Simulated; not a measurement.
# A Zn vacancy in chalcopyrite ZnSiP2, 63 atoms, charge −2, part 2 of 2

PAW. Earlier steps stand in the parts before.

## 4. Nudged elastic band for the jump

in.yaml reads:

```yaml
crystal:
  lattice:
    - [10.704629, -0.000052, -0.000014]
    - [-0.000052, 10.704629, -0.000014]
    - [-0.000013, -0.000013, 10.445182]
  atoms:
    - { symbol: Zn, position: [0.000093, 0.001368, 0.001116] }
    - { symbol: Zn, position: [0.999111, 0.499920, 0.000465] }
    - { symbol: Zn, position: [0.503792, 0.008391, 0.008658] }
    - { symbol: Zn, position: [0.495698, 0.493329, 0.006919] }
    - { symbol: Zn, position: [0.999879, 0.249312, 0.250516] }
    - { symbol: Zn, position: [0.999317, 0.749049, 0.250725] }
    - { symbol: Zn, position: [0.499777, 0.749261, 0.250361] }
    - { symbol: Zn, position: [0.251264, 0.001543, 0.751246] }
    - { symbol: Zn, position: [0.251041, 0.498749, 0.750483] }
    - { symbol: Zn, position: [0.748268, 0.000281, 0.750369] }
    - { symbol: Zn, position: [0.748741, 0.498036, 0.749449] }
    - { symbol: Zn, position: [0.255952, 0.246587, 0.493697] }
    - { symbol: Zn, position: [0.249876, 0.749770, 0.500882] }
    - { symbol: Zn, position: [0.740986, 0.253421, 0.491793] }
    - { symbol: Zn, position: [0.748406, 0.749511, 0.499876] }
    - { symbol: Si, position: [0.000024, 0.000606, 0.499178] }
    - { symbol: Si, position: [0.999266, 0.499210, 0.498290] }
    - { symbol: Si, position: [0.495562, 0.002181, 0.495258] }
    - { symbol: Si, position: [0.504188, 0.496003, 0.493031] }
    - { symbol: Si, position: [0.253874, 0.004390, 0.255267] }
    - { symbol: Si, position: [0.252810, 0.497634, 0.245337] }
    - { symbol: Si, position: [0.746956, 0.003507, 0.245269] }
    - { symbol: Si, position: [0.744786, 0.494853, 0.253076] }
    - { symbol: Si, position: [0.253320, 0.255875, 0.005263] }
    - { symbol: Si, position: [0.251351, 0.751100, 0.000811] }
    - { symbol: Si, position: [0.749001, 0.245967, 0.003174] }
    - { symbol: Si, position: [0.749520, 0.749988, 0.000295] }
    - { symbol: Si, position: [0.000000, 0.250911, 0.747086] }
    - { symbol: Si, position: [0.999952, 0.750520, 0.749643] }
    - { symbol: Si, position: [0.499983, 0.250376, 0.749467] }
    - { symbol: Si, position: [0.500376, 0.749937, 0.751260] }
    - { symbol: P, position: [0.133966, 0.125119, 0.125520] }
    - { symbol: P, position: [0.132234, 0.625616, 0.124472] }
    - { symbol: P, position: [0.627482, 0.138579, 0.138039] }
    - { symbol: P, position: [0.632152, 0.623276, 0.124728] }
    - { symbol: P, position: [0.119304, 0.125410, 0.622577] }
    - { symbol: P, position: [0.116542, 0.623411, 0.624989] }
    - { symbol: P, position: [0.615781, 0.123795, 0.623119] }
    - { symbol: P, position: [0.615814, 0.623253, 0.623939] }
    - { symbol: P, position: [0.374846, 0.364266, 0.138993] }
    - { symbol: P, position: [0.367507, 0.876842, 0.126009] }
    - { symbol: P, position: [0.866901, 0.374635, 0.125003] }
    - { symbol: P, position: [0.867227, 0.874414, 0.125136] }
    - { symbol: P, position: [0.386668, 0.125153, 0.363365] }
    - { symbol: P, position: [0.373611, 0.616612, 0.374762] }
    - { symbol: P, position: [0.872685, 0.116875, 0.374566] }
    - { symbol: P, position: [0.872563, 0.615765, 0.373571] }
    - { symbol: P, position: [0.126051, 0.382772, 0.373964] }
    - { symbol: P, position: [0.124704, 0.882381, 0.374580] }
    - { symbol: P, position: [0.609098, 0.370935, 0.357466] }
    - { symbol: P, position: [0.624923, 0.883222, 0.374156] }
    - { symbol: P, position: [0.124128, 0.366884, 0.874803] }
    - { symbol: P, position: [0.124816, 0.867839, 0.874904] }
    - { symbol: P, position: [0.624764, 0.366100, 0.876574] }
    - { symbol: P, position: [0.622675, 0.869521, 0.877987] }
    - { symbol: P, position: [0.383297, 0.375390, 0.622896] }
    - { symbol: P, position: [0.382692, 0.874841, 0.625639] }
    - { symbol: P, position: [0.879176, 0.372908, 0.620725] }
    - { symbol: P, position: [0.881691, 0.875137, 0.624693] }
    - { symbol: P, position: [0.374854, 0.134441, 0.877345] }
    - { symbol: P, position: [0.375793, 0.630766, 0.877032] }
    - { symbol: P, position: [0.875435, 0.132730, 0.873468] }
    - { symbol: P, position: [0.873812, 0.632239, 0.873776] }
  symmetry: { detect: false }
kpoints:
  mp_grid: { grid: [1, 1, 1], shift: [0.25, 0.25, 0.25] }
hamiltonian:
  xc: pbesol
total_charge: -2
scf:
  occupations: { method: fermi_dirac, width: 0.01 }
neb:
  images: 5
  f_tol: 0.06
  max_iterations: 90
  relax_end_points: true
  final_atoms:
    - { symbol: Zn, position: [0.000093, 0.001368, 0.001116] }
    - { symbol: Zn, position: [0.999111, 0.499920, 0.000465] }
    - { symbol: Zn, position: [0.503792, 0.008391, 0.008658] }
    - { symbol: Zn, position: [0.495698, 0.493329, 0.006919] }
    - { symbol: Zn, position: [0.999879, 0.249312, 0.250516] }
    - { symbol: Zn, position: [0.999317, 0.749049, 0.250725] }
    - { symbol: Zn, position: [0.499777, 0.749261, 0.250361] }
    - { symbol: Zn, position: [0.251264, 0.001543, 0.751246] }
    - { symbol: Zn, position: [0.251041, 0.498749, 0.750483] }
    - { symbol: Zn, position: [0.748268, 0.000281, 0.750369] }
    - { symbol: Zn, position: [0.748741, 0.498036, 0.749449] }
    - { symbol: Zn, position: [0.500000, 0.250000, 0.250000] }
    - { symbol: Zn, position: [0.249876, 0.749770, 0.500882] }
    - { symbol: Zn, position: [0.740986, 0.253421, 0.491793] }
    - { symbol: Zn, position: [0.748406, 0.749511, 0.499876] }
    - { symbol: Si, position: [0.000024, 0.000606, 0.499178] }
    - { symbol: Si, position: [0.999266, 0.499210, 0.498290] }
    - { symbol: Si, position: [0.495562, 0.002181, 0.495258] }
    - { symbol: Si, position: [0.504188, 0.496003, 0.493031] }
    - { symbol: Si, position: [0.253874, 0.004390, 0.255267] }
    - { symbol: Si, position: [0.252810, 0.497634, 0.245337] }
    - { symbol: Si, position: [0.746956, 0.003507, 0.245269] }
    - { symbol: Si, position: [0.744786, 0.494853, 0.253076] }
    - { symbol: Si, position: [0.253320, 0.255875, 0.005263] }
    - { symbol: Si, position: [0.251351, 0.751100, 0.000811] }
    - { symbol: Si, position: [0.749001, 0.245967, 0.003174] }
    - { symbol: Si, position: [0.749520, 0.749988, 0.000295] }
    - { symbol: Si, position: [0.000000, 0.250911, 0.747086] }
    - { symbol: Si, position: [0.999952, 0.750520, 0.749643] }
    - { symbol: Si, position: [0.499983, 0.250376, 0.749467] }
    - { symbol: Si, position: [0.500376, 0.749937, 0.751260] }
    - { symbol: P, position: [0.133966, 0.125119, 0.125520] }
    - { symbol: P, position: [0.132234, 0.625616, 0.124472] }
    - { symbol: P, position: [0.627482, 0.138579, 0.138039] }
    - { symbol: P, position: [0.632152, 0.623276, 0.124728] }
    - { symbol: P, position: [0.119304, 0.125410, 0.622577] }
    - { symbol: P, position: [0.116542, 0.623411, 0.624989] }
    - { symbol: P, position: [0.615781, 0.123795, 0.623119] }
    - { symbol: P, position: [0.615814, 0.623253, 0.623939] }
    - { symbol: P, position: [0.374846, 0.364266, 0.138993] }
    - { symbol: P, position: [0.367507, 0.876842, 0.126009] }
    - { symbol: P, position: [0.866901, 0.374635, 0.125003] }
    - { symbol: P, position: [0.867227, 0.874414, 0.125136] }
    - { symbol: P, position: [0.386668, 0.125153, 0.363365] }
    - { symbol: P, position: [0.373611, 0.616612, 0.374762] }
    - { symbol: P, position: [0.872685, 0.116875, 0.374566] }
    - { symbol: P, position: [0.872563, 0.615765, 0.373571] }
    - { symbol: P, position: [0.126051, 0.382772, 0.373964] }
    - { symbol: P, position: [0.124704, 0.882381, 0.374580] }
    - { symbol: P, position: [0.609098, 0.370935, 0.357466] }
    - { symbol: P, position: [0.624923, 0.883222, 0.374156] }
    - { symbol: P, position: [0.124128, 0.366884, 0.874803] }
    - { symbol: P, position: [0.124816, 0.867839, 0.874904] }
    - { symbol: P, position: [0.624764, 0.366100, 0.876574] }
    - { symbol: P, position: [0.622675, 0.869521, 0.877987] }
    - { symbol: P, position: [0.383297, 0.375390, 0.622896] }
    - { symbol: P, position: [0.382692, 0.874841, 0.625639] }
    - { symbol: P, position: [0.879176, 0.372908, 0.620725] }
    - { symbol: P, position: [0.881691, 0.875137, 0.624693] }
    - { symbol: P, position: [0.374854, 0.134441, 0.877345] }
    - { symbol: P, position: [0.375793, 0.630766, 0.877032] }
    - { symbol: P, position: [0.875435, 0.132730, 0.873468] }
    - { symbol: P, position: [0.873812, 0.632239, 0.873776] }
```

Run with:

```
$ dft run in.yaml --threads 8 --pin off --max-ram 118750MiB --runs-dir r --events-out ev --progress --plain --backend cuda --devices 0, --max-vram 170GiB
```

Only the run's report was kept, not its log:

| item | value |
| --- | --- |
| plane waves | 23319 |
| k points | 1 |
| bands | 266 |
| electrons | 406 |
| SCF iterations of the last step | 6 |
| free energy (eV) | -82841.3780 |
| E at zero smearing (eV) | -82841.3780 |
| Fermi energy (eV) | 7.526 |
| largest force (eV/Å) | 0.013 on atom 44 |

It took 30 s on 1 × NVIDIA GB200 with 8 threads of Arm Neoverse-V2, shared host; peak host memory 2.6 GiB.

Images of the final band:

| image | path (Å) | energy (eV) | Zn12: x | y | z (Å) |
| --- | --- | --- | --- | --- | --- |
| 0 | 0.00 | 0.000 | 2.740 | 2.639 | 5.157 |
| 1 | 0.78 | 0.418 | 3.152 | 2.838 | 4.725 |
| 2 | 1.55 | 1.025 | 3.631 | 3.101 | 4.228 |
| 3 | 2.34 | 1.242 | 4.199 | 3.226 | 3.773 |
| 4 | 3.01 | 0.954 | 4.537 | 3.107 | 3.442 |
| 5 | 3.68 | 0.331 | 4.931 | 2.848 | 3.034 |
| 6 | 4.35 | 0.000 | 5.276 | 2.634 | 2.684 |

At the highest image the nearest atoms to Zn12 are P44 at 2.24 Å, P40 at 2.47 Å, P50 at 2.53 Å, P56 at 2.64 Å, P48 at 2.85 Å.

The barrier read from these images is 1.24 eV, at the single k point (¼, ¼, ¼) in a cell of 63 atoms.

## 5. Single point with HSE06

in.yaml reads:

```yaml
crystal:
  lattice:
    - [10.704629, -0.000052, -0.000014]
    - [-0.000052, 10.704629, -0.000014]
    - [-0.000013, -0.000013, 10.445182]
  atoms:
    - { symbol: Zn, position: [0.000033, 0.998428, 0.999771] }
    - { symbol: Zn, position: [0.997604, 0.497582, 0.000234] }
    - { symbol: Zn, position: [0.501710, 0.009877, 0.010313] }
    - { symbol: Zn, position: [0.498451, 0.491943, 0.007055] }
    - { symbol: Zn, position: [0.004578, 0.252161, 0.256719] }
    - { symbol: Zn, position: [0.993049, 0.750624, 0.252211] }
    - { symbol: Zn, position: [0.499117, 0.751062, 0.249928] }
    - { symbol: Zn, position: [0.246396, 0.009097, 0.744633] }
    - { symbol: Zn, position: [0.250608, 0.490152, 0.740694] }
    - { symbol: Zn, position: [0.748678, 0.997488, 0.752369] }
    - { symbol: Zn, position: [0.749640, 0.496547, 0.752025] }
    - { symbol: Zn, position: [0.392304, 0.301375, 0.361266] }
    - { symbol: Zn, position: [0.247995, 0.751462, 0.502898] }
    - { symbol: Zn, position: [0.744295, 0.249918, 0.498119] }
    - { symbol: Zn, position: [0.755295, 0.747038, 0.500738] }
    - { symbol: Si, position: [0.002969, 0.005559, 0.504613] }
    - { symbol: Si, position: [0.003373, 0.493652, 0.497260] }
    - { symbol: Si, position: [0.502464, 0.991092, 0.499864] }
    - { symbol: Si, position: [0.502843, 0.506976, 0.505302] }
    - { symbol: Si, position: [0.247665, 0.993940, 0.249841] }
    - { symbol: Si, position: [0.240430, 0.510028, 0.248236] }
    - { symbol: Si, position: [0.745315, 0.005307, 0.248183] }
    - { symbol: Si, position: [0.745168, 0.494463, 0.249898] }
    - { symbol: Si, position: [0.249826, 0.251324, 0.004212] }
    - { symbol: Si, position: [0.249984, 0.747971, 0.993940] }
    - { symbol: Si, position: [0.748342, 0.242778, 0.003258] }
    - { symbol: Si, position: [0.748946, 0.750384, 0.001019] }
    - { symbol: Si, position: [0.003081, 0.244389, 0.744253] }
    - { symbol: Si, position: [0.999822, 0.749853, 0.749438] }
    - { symbol: Si, position: [0.497231, 0.251890, 0.744048] }
    - { symbol: Si, position: [0.498549, 0.749414, 0.756192] }
    - { symbol: P, position: [0.131499, 0.123003, 0.126499] }
    - { symbol: P, position: [0.124947, 0.632168, 0.120469] }
    - { symbol: P, position: [0.623997, 0.140430, 0.140702] }
    - { symbol: P, position: [0.631182, 0.623295, 0.124975] }
    - { symbol: P, position: [0.127057, 0.138088, 0.610180] }
    - { symbol: P, position: [0.115527, 0.622004, 0.624456] }
    - { symbol: P, position: [0.615989, 0.120787, 0.624765] }
    - { symbol: P, position: [0.619999, 0.629412, 0.630220] }
    - { symbol: P, position: [0.361426, 0.375496, 0.139670] }
    - { symbol: P, position: [0.365269, 0.872184, 0.120543] }
    - { symbol: P, position: [0.866862, 0.371371, 0.125868] }
    - { symbol: P, position: [0.864234, 0.876728, 0.125815] }
    - { symbol: P, position: [0.394265, 0.092344, 0.354646] }
    - { symbol: P, position: [0.373093, 0.621472, 0.375887] }
    - { symbol: P, position: [0.873939, 0.117547, 0.375926] }
    - { symbol: P, position: [0.873443, 0.609920, 0.374683] }
    - { symbol: P, position: [0.138170, 0.380212, 0.379156] }
    - { symbol: P, position: [0.119780, 0.880622, 0.377006] }
    - { symbol: P, position: [0.613849, 0.381213, 0.375147] }
    - { symbol: P, position: [0.630836, 0.876330, 0.375636] }
    - { symbol: P, position: [0.123462, 0.365203, 0.874351] }
    - { symbol: P, position: [0.126161, 0.868987, 0.870294] }
    - { symbol: P, position: [0.623794, 0.363200, 0.875551] }
    - { symbol: P, position: [0.620706, 0.869813, 0.881344] }
    - { symbol: P, position: [0.379226, 0.366244, 0.605140] }
    - { symbol: P, position: [0.381265, 0.873926, 0.630296] }
    - { symbol: P, position: [0.881561, 0.372391, 0.624179] }
    - { symbol: P, position: [0.883238, 0.875420, 0.625137] }
    - { symbol: P, position: [0.374652, 0.135115, 0.875767] }
    - { symbol: P, position: [0.373552, 0.622344, 0.873570] }
    - { symbol: P, position: [0.875950, 0.130728, 0.873761] }
    - { symbol: P, position: [0.873693, 0.632647, 0.875041] }
  symmetry: { detect: false }
kpoints:
  mp_grid: { grid: [1, 1, 1], shift: [0.25, 0.25, 0.25] }
hamiltonian:
  xc: hse06
total_charge: -2
scf:
  occupations: { method: fermi_dirac, width: 0.01 }
output:
  forces: true
  eigenvalues: true
  populations: true
  charged_corrections: { epsilon: 11 }
  eigenstates: { kpoints: [[0.25, 0.25, 0.25]], e_range: [-6.0, 6.0], localisation: true }
```

Run with:

```
$ dft run in.yaml --threads 8 --pin off --max-ram 118750MiB --runs-dir r --events-out ev --progress --plain --backend cuda --devices 0, --max-vram 170GiB
```

From the report of the run (the log itself wasn't saved):

| item | value |
| --- | --- |
| plane waves | 23319 |
| k points | 1 |
| bands | 266 |
| electrons | 406 |
| SCF iterations | 25 |
| outer exchange loops | 3 |
| free energy (eV) | -84167.4756 |
| E at zero smearing (eV) | -84167.4756 |
| Fermi energy (eV) | 7.576 |
| largest force (eV/Å) | 0.358 on atom 61 |
| monopole term (eV) | 0.699 |

Wall time 16 s (1 × NVIDIA GB200 with 8 threads of Arm Neoverse-V2, shared host); peak host memory 3.6 GiB.

Top filled level 6.540 eV, lowest empty level 8.612 eV: 2.07 eV apart at the single k point (¼, ¼, ¼).

Frontier states and how far they spread:

| level (eV) | spin | filling | atoms sharing it | main element | its share | largest atom |
| --- | --- | --- | --- | --- | --- | --- |
| -0.54 | both | 2.00 | 45.7 | P | 0.72 | – |
| -0.41 | both | 2.00 | 23.0 | P | 0.74 | P36 (0.13) |
| 0.00 | both | 2.00 | 6.4 | P | 0.78 | P44 (0.36) |
| 2.07 | both | 0.00 | 44.5 | P | 0.45 | – |
| 2.22 | both | 0.00 | 59.0 | P | 0.48 | – |
| 2.29 | both | 0.00 | 57.4 | P | 0.45 | – |
| 2.57 | both | 0.00 | 52.6 | P | 0.47 | – |

## 6. Summary of results

What follows sums up all 2 parts.

| level | time | top filled to lowest empty (eV) |
| --- | --- | --- |
| PBEsol, relaxation | 3 s (GPU) | 1.61 |
| HSE06 | 16 s (GPU) | 2.41 |
| HSE06, at the band's top | 16 s (GPU) | 2.07 |

| quantity | value |
| --- | --- |
| relaxation | 4 recorded steps, 0.99 eV gained |
| largest shift | 0.28 Å (P50) |
| barrier forwards, backwards | 1.24, 1.24 eV |
| jump | Zn by 3.54 Å |
| band iterations | 14 |
| top less start by HSE06 | 1.31 eV |

The relaxation lowers the energy by 0.99 eV; the largest shift is 0.28 Å (P50). The PBEsol barrier is 1.24 eV forwards and 1.24 eV back, about 48 times kT at 300 K, without charge corrections. The cell's size and k points aren't converged for it. The top is a first-order saddle. On the same two geometries HSE06 gives 1.31 eV. At the same k points, PBEsol gives a spacing 0.80 eV smaller than the 2.41 eV of HSE06. In a defect cell this spacing can involve defect levels, so it need not be the gap.
